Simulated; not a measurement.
**Fe5Co: a trial structure relaxed**

Where does this trial cell of Fe5Co go when cell and atoms are let free?

Method: DFT PBE, scalar-relativistic, plane waves, PAW.

## (1) The starting structure

The structure is tetragonal, space group P4/mmm (No. 123). The conventional cell has a = 2.510 Å, b = 2.510 Å, c = 10.650 Å, α = 90.00°, β = 90.00°, γ = 90.00°. Fe (site symmetry 4mm) is surrounded by 12 Fe at 2.51 Å. Fe (site symmetry 4/mmm) has 12 Fe at 2.51 Å as nearest neighbours. Fe (site symmetry 4mm) has 8 Fe at 2.51 Å and 4 Co at 2.51 Å as nearest neighbours. Around Co (site symmetry 4/mmm) lie 4 Co at 2.51 Å and 8 Fe at 2.51 Å.

Coordinates:

```cif
data_structure
_symmetry_space_group_name_H-M 'P 1'
_symmetry_Int_Tables_number 1
_cell_length_a 2.5103
_cell_length_b 2.5103
_cell_length_c 10.6503
_cell_angle_alpha 90.000
_cell_angle_beta 90.000
_cell_angle_gamma 90.000
_cell_volume 67.11
loop_
_atom_site_label
_atom_site_type_symbol
_atom_site_fract_x
_atom_site_fract_y
_atom_site_fract_z
_atom_site_occupancy
Fe1 Fe 0.00000 0.00000 0.83333 1
Fe2 Fe 0.50000 0.50000 0.00000 1
Fe3 Fe 0.00000 0.00000 0.16667 1
Fe4 Fe 0.50000 0.50000 0.33333 1
Fe5 Fe 0.50000 0.50000 0.66667 1
Co1 Co 0.00000 0.00000 0.50000 1
```

The start is an ordering of an alloy on its end members' structure types: elements ordered on the sites of the Fe type, Co/Fe on Fe (P4/mmm, No. 123).

## (2) A first look at the guess

File input.yaml:

```yaml
crystal:
  lattice:
    - [2.5102928, 0.0, 0.0]
    - [0.0, 2.5102928, 0.0]
    - [0.0, 0.0, 10.65027036]
  atoms:
    - { symbol: Fe, position: [0.0, 0.0, 0.83333333], spin: 4.0 }
    - { symbol: Fe, position: [0.5, 0.5, 0.0], spin: 4.0 }
    - { symbol: Fe, position: [0.0, 0.0, 0.16666667], spin: 4.0 }
    - { symbol: Fe, position: [0.5, 0.5, 0.33333333], spin: 4.0 }
    - { symbol: Fe, position: [0.5, 0.5, 0.66666667], spin: 4.0 }
    - { symbol: Co, position: [0.0, 0.0, 0.5], spin: 3.0 }
basis:
  ecutwfc: 420
kpoints:
  mp_grid: { grid: [6, 6, 2] }
hamiltonian:
  xc: pbe
scf:
  occupations: { method: gaussian, width: 0.1 }
  lower_state_search: "off"
output:
  forces: true
  stress: true
  eigenvalues: true
  populations: true
magnetization:
  spin_polarized: true
```

Run with:

```
> dft run input.yaml --threads 1 --pin off --max-ram 2560MiB --backend cpu --events-out ev --progress --plain --runs-dir out
```

The program printed:

```text
Warning: RAYON_NUM_THREADS=1 ignored (pool sized by the plan → 1); use --threads N
Engine: dft, x86_64-unknown-linux-gnu
Pseudopotentials: kind: paw
Pseudopotential: Fe, paw, valence charge 16, recommended cutoff 420 eV (normal), Fe.paw
Pseudopotential: Co, paw, valence charge 17, recommended cutoff 420 eV (normal), Co.paw
Functional definition: PBE
  parameter kappa = 0.804
  parameter beta = 0.06672455060314922
  exchange = pbe_x(kappa = kappa, mu = beta*pi^2/3)
  correlation = pbe_c(beta = beta)
Crystal: 6 atoms, lattice volume = 67.113 Å³
Basis set: ecut = 420 eV, 1323 PW (Γ), exchange–correlation on 36×36×144 points (8 copies of the dense FFT grid, shifted against one another)
Bands: 72, of which v1, the nominal top of the filled ones, is band 49 counted from 1 (48 counted from 0)
Symmetry: 16 space group operations
Space group: P4/mmm (ITA 123), of the structure as read, at distance tolerance 4.1e-5 Å
Magnetic group: BNS 123.339 (UNI 999), of the structure as read, at distance tolerance 4.1e-5 Å
k-points: 20 of 72
Non-local potential: Fe, projectors of the file, l = 0: 3, l = 1: 2, l = 2: 3, l = 3: 1
Non-local potential: Co, projectors of the file, l = 0: 3, l = 1: 2, l = 2: 3, l = 3: 1
PAW form: soft (Blöchl's): semilocal exchange-correlation on the pseudo side does not see the compensation charge
PAW one-centre angular grid: Fe, 590 points (default); XC on 64 Gauss nodes
PAW one-centre angular grid: Co, 590 points (default); XC on 64 Gauss nodes
Initial density: superposition of atomic densities (chi_scale 0.1, normalization cell)
Starting moments: Σ|m| = 23 μB on 6 of 6 sites
Initial wavefunctions: pseudopotential atomic-orbital guess
Functional: x = pbe(κ = 0.804, μ = 0.2195149727645171), c = pbe(β = 0.06672455060314922)
iter 1 solved again at ethr=1.72e-3 eV; its pass at ethr=3.10e-3 eV (dr2=1.67e0 eV) is discarded
SCF iter   1: F=—  HF=-27526.217794 eV  |F-HF|=—  |Δ(HF+E_count)|=         —  Δρ=1.26e-1 (↑1.26e-1 ↓8.37e-2)  dr2=1.68e0  dr2_m=6.46e0  M=15.602 μB ∫|m|=15.947 μB  β_m=0.30  ethr=1.72e-3  ⟨swp⟩=1.6  Hψ=12902  notcnv=0  defer=2
Mixer restart at iter 1: flushing history
preconditioner: auto → Kerker (q_TF=auto, 2.901 Å⁻¹)  [metal: Δε(μ)=0.008 eV  Ē_g=10.628 eV  σ=0.100 eV  W_gap=0.04  n_scr=28 (ndim 8)  ℏωp=31.7 eV  f_vac=0.000  D(μ)=5.09/eV (n_scr^D=60)]
spin=Collinear: Kerker preconditioning applied to the charge; magnetization (m = ρ↑ − ρ↓) channel mixes plain (no charge-response kernel on spin).
spin-set hold released at iteration 1 (the charge has settled, or the pull on large starting moments outlasts its swing): the magnetisation degrees of freedom join the quasi-Newton model from the next iteration; the mixer history was flushed
SCF iter   2: F=—  HF=-27526.847150 eV  |F-HF|=—  |Δ(HF+E_count)|=   6.29e-1  Δρ=8.64e-2 (↑8.64e-2 ↓6.52e-2)  dr2=6.16e-1  dr2_m=3.41e0  M=15.272 μB ∫|m|=15.704 μB  β_m=0.62  ethr=1.72e-3  ⟨swp⟩=2.1  Hψ=3795  notcnv=0
SCF iter   3: F=—  HF=-27530.007389 eV  |F-HF|=—  |Δ(HF+E_count)|=    3.16e0  Δρ=2.00e-1 (↑8.33e-2 ↓2.00e-1)  dr2=4.29e1  dr2_m=3.97e0  M=13.733 μB ∫|m|=14.290 μB  β_m=0.31  ethr=6.35e-4  ⟨swp⟩=3.3  Hψ=6594  notcnv=0  defer=175  recentre
SCF iter   4: F=—  HF=-27527.679456 eV  |F-HF|=—  |Δ(HF+E_count)|=    2.33e0  Δρ=2.69e-2 (↑2.69e-2 ↓2.32e-2)  dr2=3.21e-1  dr2_m=3.09e-1  M=14.541 μB ∫|m|=15.098 μB  β_m=0.37  ethr=6.35e-4  ⟨swp⟩=3.0  Hψ=6181  notcnv=0  defer=397
SCF iter   5: F=—  HF=-27527.767826 eV  |F-HF|=—  |Δ(HF+E_count)|=   8.84e-2  Δρ=1.01e-2 (↑4.71e-3 ↓1.01e-2)  dr2=7.70e-2  dr2_m=2.20e-2  M=13.933 μB ∫|m|=14.558 μB  β_m=0.49  ethr=3.30e-4  ⟨swp⟩=2.0  Hψ=3704  notcnv=0  defer=408
SCF iter   6: F=—  HF=-27527.774684 eV  |F-HF|=—  |Δ(HF+E_count)|=   6.86e-3  Δρ=9.75e-3 (↑4.03e-3 ↓9.75e-3)  dr2=1.12e-1  dr2_m=1.19e-2  M=13.862 μB ∫|m|=14.478 μB  β_m=0.57  ethr=7.94e-5  ⟨swp⟩=2.0  Hψ=3089  notcnv=0  defer=408
SCF iter   7: F=—  HF=-27527.773237 eV  |F-HF|=—  |Δ(HF+E_count)|=   1.45e-3  Δρ=3.56e-3 (↑2.60e-3 ↓3.56e-3)  dr2=1.55e-2  dr2_m=2.76e-3  M=13.665 μB ∫|m|=14.259 μB  β_m=0.64  ethr=7.94e-5  ⟨swp⟩=2.0  Hψ=3157  notcnv=0  defer=408
SCF iter   8: F=—  HF=-27527.777778 eV  |F-HF|=—  |Δ(HF+E_count)|=   4.54e-3  Δρ=9.12e-3 (↑3.06e-3 ↓9.12e-3)  dr2=2.20e-1  dr2_m=7.06e-3  M=13.651 μB ∫|m|=14.226 μB  β_m=0.51  ethr=1.60e-5  ⟨swp⟩=2.0  Hψ=3687  notcnv=0  defer=408  recentre
SCF iter   9: F=—  HF=-27527.774381 eV  |F-HF|=—  |Δ(HF+E_count)|=   3.40e-3  Δρ=4.67e-3 (↑1.32e-3 ↓4.67e-3)  dr2=4.51e-2  dr2_m=2.99e-3  M=13.662 μB ∫|m|=14.240 μB  β_m=0.63  ethr=1.60e-5  ⟨swp⟩=1.1  Hψ=2580  notcnv=0  defer=408
SCF iter  10: F=—  HF=-27527.774581 eV  |F-HF|=—  |Δ(HF+E_count)|=   2.01e-4  Δρ=1.59e-3 (↑8.24e-4 ↓1.59e-3)  dr2=3.49e-3  dr2_m=3.16e-4  M=13.645 μB ∫|m|=14.209 μB  β_m=0.70  ethr=1.60e-5  ⟨swp⟩=1.1  Hψ=2545  notcnv=0  defer=408
SCF iter  11: F=—  HF=-27527.774615 eV  |F-HF|=—  |Δ(HF+E_count)|=   3.41e-5  Δρ=1.13e-3 (↑4.93e-4 ↓1.13e-3)  dr2=1.33e-3  dr2_m=1.60e-4  M=13.633 μB ∫|m|=14.192 μB  β_m=0.85  ethr=3.60e-6  ⟨swp⟩=1.0  Hψ=2650  notcnv=0  defer=408
SCF iter  12: F=—  HF=-27527.774849 eV  |F-HF|=—  |Δ(HF+E_count)|=   2.34e-4  Δρ=2.36e-3 (↑7.41e-4 ↓2.36e-3)  dr2=7.74e-3  dr2_m=4.49e-4  M=13.614 μB ∫|m|=14.168 μB  β_m=0.56  ethr=1.37e-6  ⟨swp⟩=2.0  Hψ=3229  notcnv=0  defer=408  recentre
SCF iter  13: F=—  HF=-27527.774622 eV  |F-HF|=—  |Δ(HF+E_count)|=   2.27e-4  Δρ=1.53e-4 (↑5.77e-5 ↓1.53e-4)  dr2=5.17e-5  dr2_m=3.82e-6  M=13.613 μB ∫|m|=14.169 μB  β_m=0.78  ethr=1.37e-6  ⟨swp⟩=1.3  Hψ=2696  notcnv=0  defer=408
SCF iter  14: F=—  HF=-27527.774628 eV  |F-HF|=—  |Δ(HF+E_count)|=   5.72e-6  Δρ=1.52e-4 (↑6.55e-5 ↓1.52e-4)  dr2=5.73e-5  dr2_m=1.74e-6  M=13.611 μB ∫|m|=14.167 μB  β_m=0.78  ethr=5.33e-8  ⟨swp⟩=1.1  Hψ=2528  notcnv=0  defer=408
SCF iter  15: F=—  HF=-27527.774628 eV  |F-HF|=—  |Δ(HF+E_count)|=   4.45e-8  Δρ=1.16e-4 (↑8.36e-5 ↓1.16e-4)  dr2=3.19e-5  dr2_m=4.42e-7  M=13.611 μB ∫|m|=14.167 μB  β_m=0.58  ethr=5.33e-8  ⟨swp⟩=1.5  Hψ=2640  notcnv=0  defer=408
SCF iter  16: F=—  HF=-27527.774627 eV  |F-HF|=—  |Δ(HF+E_count)|=   1.26e-6  Δρ=3.89e-5 (↑3.12e-5 ↓3.89e-5)  dr2=3.39e-6  dr2_m=6.35e-8  M=13.611 μB ∫|m|=14.167 μB  β_m=0.79  ethr=3.29e-8  ⟨swp⟩=1.0  Hψ=2472  notcnv=0  defer=408
SCF iter  17: F=—  HF=-27527.774627 eV  |F-HF|=—  |Δ(HF+E_count)|=   1.36e-7  Δρ=1.46e-5 (↑1.23e-5 ↓1.46e-5)  dr2=9.75e-7  dr2_m=8.50e-9  M=13.611 μB ∫|m|=14.167 μB  β_m=0.74  ethr=3.49e-9  ⟨swp⟩=1.0  Hψ=2473  notcnv=0  defer=408
SCF iter  18: F=—  HF=-27527.774627 eV  |F-HF|=—  |Δ(HF+E_count)|=   1.29e-8  Δρ=8.51e-6 (↑4.15e-6 ↓8.51e-6)  dr2=1.06e-7  dr2_m=4.97e-9  M=13.611 μB ∫|m|=14.167 μB  β_m=0.55  ethr=1.00e-9  ⟨swp⟩=1.0  Hψ=2472  notcnv=0  defer=408
SCF iter  19: F=-27527.774626 eV  HF=-27527.774627 eV  |F-HF|=8.16e-8  |Δ(HF+E_count)|=   4.01e-9  Δρ=5.18e-6 (↑2.37e-6 ↓5.18e-6)  dr2=8.46e-8  dr2_m=1.60e-9  M=13.611 μB ∫|m|=14.167 μB  ethr=1.03e-10  ⟨swp⟩=8.9  Hψ=11599  notcnv=0
SCF 1 converged in 19 iterations: F = -27527.774626 eV  dr2 = 8.46e-8
SCF converged after 19 iterations
Magnetization: 13.6109 μB (55.3055 up, 41.6945 down)
Absolute magnetization: 14.1677 μB (∫|ρ↑−ρ↓|, with the PAW one-centre terms)
Spin contamination: 0.1964 ħ² per cell (⟨S²⟩ above its minimum at these occupations)
Per-site moments (μB) at R_I (Å): [(2.4146161556017858, 1.0354957588106282), (2.4248944198878517, 1.0354957800000002), (2.414616155601786, 1.0354957588106286), (2.463792461702933, 1.0354957588106286), (2.4637924617029334, 1.0354957588106282), (1.6219078221624557, 1.0354957800000002)]
Free energy (F): -27527.774626 eV
Harris-Foulkes:  -27527.774627 eV  (|F-HF|=8.16e-8)
Internal energy: -27527.735551 eV  (E = F + TS)
E sigma→0 (E₀):  -27527.755089 eV
Entropy (-TS):   -0.039075 eV (-6.513 meV/atom)
Fermi energy:    18.825149 eV
--- Per-component energies (eV) ---
  E_band       = -1278.772832
  E_kinetic    = 2207.876919
  E_local      = -13134.268342  (includes V_loc(G=0)·N_el)
  E_nonlocal   = 1551.274292
  E_hartree    = 5524.219323
  E_xc         = -748.929379
  E_vxc        = -964.882437  (∫ρ·V_xc dr)
  E_paw        = -8349.560735  (= ΣΔE_a)
  E_vpaw       = -1987.222036  (= ΣTr[D̂ρ^β])
  E_aug_tail   = 0.003281  (compensation charges beyond the density's cutoff)
  E_ewald      = -14578.350911
  E_smearing   = -0.039075  (= −TS)
  E_closure    = 0.000000  (closes the sum)
  Σ components = -27527.774626   (vs F -27527.774626, Δ=0.00e0)
--- Forces (eV/Å), atoms counted from 1 ---
  atom   1  Fe     0.00000000     0.00000000     0.00481866
  atom   2  Fe     0.00000000    -0.00000000    -0.00000000
  atom   3  Fe     0.00000000     0.00000000    -0.00481866
  atom   4  Fe    -0.00000000     0.00000000     0.69137561
  atom   5  Fe     0.00000000     0.00000000    -0.69137561
  atom   6  Co     0.00000000     0.00000000     0.00000000
  max |Σ_I F_I| component: 6.76e-27 eV/Å
--- Stress (GPa, compression-positive) ---
        8.429949      -0.000000      -0.000000
       -0.000000       8.429949       0.000000
       -0.000000       0.000000       8.296134
  P = ⅓ Tr σ = 8.3853 GPa (83.853 kbar)
--- Band table (eV; the first three rows and the last of 40) ---
  k-point 0 ↑: bands = ["-77.0320", "-69.3748", "-69.3702", "-69.3374", "-69.2979", "-69.2706", "-40.2942", "-40.2073", "-40.2073", "-35.5448", "-35.4889", "-35.3967", "-35.3122", "-35.3122", "-35.2991", "-35.2991", "-35.2791", "-35.2582", "-35.2582", "-35.2084", "-35.2084", "-35.1912", "-35.1677", "-35.1677", "10.0422", "11.4293", "11.4419", "13.5712", "13.6199", "13.6820", "14.3090", "14.7727", "14.8141", "15.8384", "15.8449", "16.4176", "16.4225", "16.4225", "16.8936", "16.8936", "16.9041", "16.9041", "16.9611", "17.0391", "17.4916", "17.4976", "17.6956", "17.7335", "17.7573", "17.8124", "18.0412", "18.0412", "18.1101", "18.1101", "18.1110", "18.1751", "18.3840", "18.8489", "18.8489", "21.4250", "28.7244", "33.4951", "33.4951", "34.4284", "34.5114", "35.6645", "35.6645", "35.7234", "35.7234", "38.5728", "38.8241", "38.9331"]
  k-point 1 ↑: bands = ["-77.0320", "-69.3749", "-69.3702", "-69.3374", "-69.2978", "-69.2705", "-40.2942", "-40.2073", "-40.2073", "-35.5461", "-35.4854", "-35.4003", "-35.3124", "-35.3124", "-35.2988", "-35.2988", "-35.2770", "-35.2584", "-35.2584", "-35.2083", "-35.2083", "-35.1919", "-35.1677", "-35.1677", "10.4042", "10.4107", "12.8074", "12.8152", "13.6293", "13.6927", "14.4166", "14.4569", "15.2844", "15.3209", "16.2378", "16.2802", "16.5406", "16.5406", "16.5485", "16.5485", "16.8071", "16.8518", "17.3105", "17.4004", "17.4295", "17.4295", "17.4545", "17.4545", "17.5193", "17.5907", "17.9010", "17.9500", "18.2745", "18.3555", "18.5718", "18.5718", "18.6752", "18.6752", "19.9470", "19.9764", "30.6174", "30.7698", "34.0589", "34.0589", "34.1018", "34.1018", "38.0017", "38.0017", "38.0735", "38.0735", "38.2069", "38.3074"]
  k-point 2 ↑: bands = ["-77.0279", "-69.3642", "-69.3612", "-69.3291", "-69.2937", "-69.2697", "-40.2902", "-40.2462", "-40.2040", "-35.5226", "-35.4893", "-35.4308", "-35.3740", "-35.3393", "-35.3335", "-35.2994", "-35.2898", "-35.2665", "-35.2564", "-35.2525", "-35.2080", "-35.2037", "-35.1891", "-35.1718", "10.7618", "12.0345", "12.0571", "13.9650", "14.0466", "14.0880", "14.5955", "15.0119", "15.0383", "15.8849", "15.9002", "16.1909", "16.5547", "16.5974", "16.6053", "16.6121", "16.6190", "16.6234", "16.7345", "16.7375", "17.3245", "17.4217", "17.4219", "17.4228", "17.4813", "17.5732", "17.5838", "17.7995", "17.8175", "18.0241", "18.4860", "18.5212", "18.7148", "19.5735", "19.5846", "23.3956", "28.5960", "29.6966", "31.0391", "31.1410", "34.6163", "34.8842", "34.9710", "35.0298", "35.0843", "36.5875", "36.6702", "39.3543"]
  k-point 19 ↓: bands = ["-75.0054", "-66.4238", "-66.4237", "-66.4204", "-66.4203", "-66.4199", "-38.4009", "-38.4009", "-38.3301", "-32.8074", "-32.8074", "-32.7562", "-32.7562", "-32.6846", "-32.6846", "-32.6169", "-32.6169", "-32.5663", "-32.5663", "-32.5344", "-32.5344", "-32.5319", "-32.5291", "-32.5274", "15.3349", "15.3981", "15.4522", "15.4569", "16.0042", "16.0042", "16.1580", "16.1580", "16.2642", "16.3609", "17.2229", "17.2229", "17.3719", "17.3719", "19.6387", "19.6637", "19.6637", "19.8332", "19.8332", "20.1504", "20.3428", "20.7394", "20.9716", "21.1180", "21.1405", "21.3807", "21.3817", "21.3936", "21.3945", "21.3998", "23.3554", "23.3554", "23.4304", "23.4304", "27.8794", "27.8794", "27.8824", "27.8824", "29.7672", "29.8161", "30.2775", "30.3552", "30.3653", "30.3773", "31.2825", "31.6628", "32.5980", "32.5980"]
--- Löwdin populations: 6 sites ---
  site symbol       q [e]    m [muB]
     0     Fe     15.7795     2.4516
     1     Fe     15.7767     2.4602
     2     Fe     15.7795     2.4516
     3     Fe     15.7788     2.5027
     4     Fe     15.7788     2.5027
     5     Co     16.7615     1.6008
  spilling = 0.013868 (of n_electrons = 97.000000)
```

Wall time 18 s (1 thread of Intel Xeon Platinum 8259CL at 2.50GHz (Skylake/Cascade Lake), shared host); peak memory 0.5 GiB.

Site by site:

```
atom  moment in the atom's sphere (μB)  Löwdin electrons
 Fe1                              2.41             15.78
 Fe2                              2.42             15.78
 Fe3                              2.41             15.78
 Fe4                              2.46             15.78
 Fe5                              2.46             15.78
 Co6                              1.62             16.76
```

The Löwdin counts miss 1.34 of the 97 electrons, which the atomic orbitals do not span, so they are no charges.

From the probe: pressure 8.4 GPa, largest force 0.69 eV/Å, gap on this mesh none (metal). A guess like this is first relaxed loosely on the coarse mesh.

(Continued in part 2 of 3.)
